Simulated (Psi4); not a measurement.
**GeH2 (SMILES [H][Ge][H]): M06-2X/cc-pVTZ (sweep point 2)**

Aim: the vertical singlet–triplet gap of GeH2 at M06-2X/cc-pVTZ (sweep point 2), from 2 runs. 

Program for the calculation: Psi4 1.11.

## (1) The system as given

GeH2: 3 atoms, total charge 0, spin state singlet. As SMILES, `[H][Ge][H]`. Geometry: a GFN2-xTB relaxation, a rough one for these elements and not checked as a minimum.

Bond lengths: Ge1–H2 1.609 Å, Ge1–H3 1.607 Å. Angles: H2–Ge1–H3 86.5°.

## (2) A single-point energy at M06-2X/cc-pVTZ (sweep point 2)

input.dat reads:

```
memory 1600 MB

molecule m {
  0 1
  Ge     0.004590    -0.009050    -0.781020
  H      1.098840    -0.017820     0.398440
  H     -1.103430     0.026870     0.382580
  symmetry c1
}

set globals {
  basis                cc-pVTZ
  reference            rks
  puream               true
  scf_type             pk
  dft_radial_points    99
  dft_spherical_points 590
}

e, wfn = energy('m06-2x', return_wfn=True)
```

Run with:

```
psi4 -n 1 input.dat output.dat
```

output.dat:

```text
[...]
  Running in c1 symmetry.
[...]
  Nuclear repulsion =   21.301569509305626
[...]
  Multiplicity = 1
[...]
  Nalpha       = 17
  Nbeta        = 17
[...]
    Number of basis functions: 71
[...]
   @RKS iter   1: -2077.11904408378541   -2.81504e+00   2.79112e-02 ADIIS/DIIS
[...]
   @RKS iter   8: -2078.17819079758101   -8.55789e-09   1.54358e-07 DIIS
[...]
    Orbital Energies [Eh]
    ---------------------
    Doubly Occupied:
       1A   -401.024876     2A    -50.539752     3A    -45.065320
       4A    -45.062440     5A    -45.061845     6A     -6.506530
       7A     -4.674487     8A     -4.664035     9A     -4.661190
      10A     -1.411524    11A     -1.407966    12A     -1.405151
      13A     -1.397056    14A     -1.394652    15A     -0.573999
      16A     -0.358507    17A     -0.294503
[...]
  @RKS Final Energy: -2078.17819079758101
   => Energetics <=
    Nuclear Repulsion Energy =             21.3015695093056259
    One-Electron Energy =               -2938.3657630638390401
    Two-Electron Energy =                 876.4811839056541203
    DFT Exchange-Correlation Energy =     -37.5951811487015419
    Empirical Dispersion Energy =           0.0000000000000000
    VV10 Nonlocal Energy =                  0.0000000000000000
    Total Energy =                      -2078.1781907975810100
[...]
 Multipole Moments:
 ------------------------------------------------------------------------------------
     Multipole            Electronic (a.u.)      Nuclear  (a.u.)        Total (a.u.)
 ------------------------------------------------------------------------------------
 L = 1.  Multiply by 2.5417464519 to convert [e a0] to [Debye]
 Dipole X            :         -0.0138891            0.0148500            0.0009610
 Dipole Y            :         -2.5062723            2.4299087           -0.0763635
 Dipole Z            :          0.0000000           -0.0000000            0.0000000
 Magnitude           :                                                    0.0763696
[...]
```

Run time: 11 s. Hardware: 1 thread of Intel Xeon 6975P-C (Granite Rapids), shared host; peak memory 1.9 GiB.

## (3) The triplet

job.dat reads:

```
memory 1600 mb

molecule {
  0 3
  Ge     0.004590    -0.009050    -0.781020
  H      1.098840    -0.017820     0.398440
  H     -1.103430     0.026870     0.382580
  symmetry c1
}

set {
  reference            uks
  puream               true
  scf_type             pk
  dft_radial_points    99
  dft_spherical_points 590
  maxiter              150
}

E = energy('m06-2x/cc-pVTZ')
print_variables()
```

Run with:

```
psi4 -i job.dat -o job.out -n 1
```

job.out:

```text
[...]
  Running in c1 symmetry.
[...]
  Nuclear repulsion =   21.301569509305626
[...]
  Multiplicity = 3
[...]
  Nalpha       = 18
  Nbeta        = 16
[...]
    Number of basis functions: 71
[...]
   @UKS iter   1: -2077.04009240299911   -2.73609e+00   2.80508e-02 DIIS/ADIIS
[...]
   @UKS iter   9: -2078.12701461069219   -4.19632e-08   4.68058e-07 DIIS
[...]
   @S^2 Observed:                2.003322596E+00
[...]
    Orbital Energies [Eh]
    ---------------------
    Alpha Occupied:
       1A   -401.033115     2A    -50.547464     3A    -45.072659
       4A    -45.071806     5A    -45.070207     6A     -6.512999
       7A     -4.675435     8A     -4.674492     9A     -4.670610
      10A     -1.410886    11A     -1.410246    12A     -1.409792
      13A     -1.407366    14A     -1.406931    15A     -0.608351
      16A     -0.377139    17A     -0.350098    18A     -0.238157
    Alpha Virtual:
      19A      0.037335    20A      0.087598    21A      0.174827
      22A      0.213961    23A      0.214221    24A      0.229242
      25A      0.230565    26A      0.235549    27A      0.242120
[...]
  @UKS Final Energy: -2078.12701461069219
   => Energetics <=
    Nuclear Repulsion Energy =             21.3015695093056259
    One-Electron Energy =               -2938.1245447792252889
    Two-Electron Energy =                 876.2810183506011299
    DFT Exchange-Correlation Energy =     -37.5850576913733434
    Empirical Dispersion Energy =           0.0000000000000000
    VV10 Nonlocal Energy =                  0.0000000000000000
    Total Energy =                      -2078.1270146106921857
[...]
 Multipole Moments:
 ------------------------------------------------------------------------------------
     Multipole            Electronic (a.u.)      Nuclear  (a.u.)        Total (a.u.)
 ------------------------------------------------------------------------------------
 L = 1.  Multiply by 2.5417464519 to convert [e a0] to [Debye]
 Dipole X            :         -0.0160402            0.0148500           -0.0011901
 Dipole Y            :         -2.7482585            2.4299087           -0.3183497
 Dipole Z            :         -0.0000000           -0.0000000           -0.0000000
 Magnitude           :                                                    0.3183519
[...]
```

It took 14 s on 1 thread of Intel Xeon 6975P-C (Granite Rapids), shared host; peak memory 1.9 GiB.

## (4) What came out

At M06-2X/cc-pVTZ (sweep point 2):

```
                                        quantity           value
                           singlet: total energy  -2078.17819 Eh
                          singlet: dipole moment          0.19 D
                            singlet: HOMO energy        -8.01 eV
                            singlet: LUMO energy        -2.19 eV
                          singlet: HOMO–LUMO gap         5.82 eV
                           triplet: total energy  -2078.12701 Eh
                          triplet: dipole moment          0.81 D
     triplet: HOMO energy (highest over α and β)        -6.48 eV
      triplet: LUMO energy (lowest over α and β)        -4.48 eV
                                   triplet: ⟨S²⟩           2.003
vertical energy of the triplet above the singlet        1.393 eV
```

What this shows: At this shape the triplet lies 1.39 eV (134 kJ/mol) above the singlet.
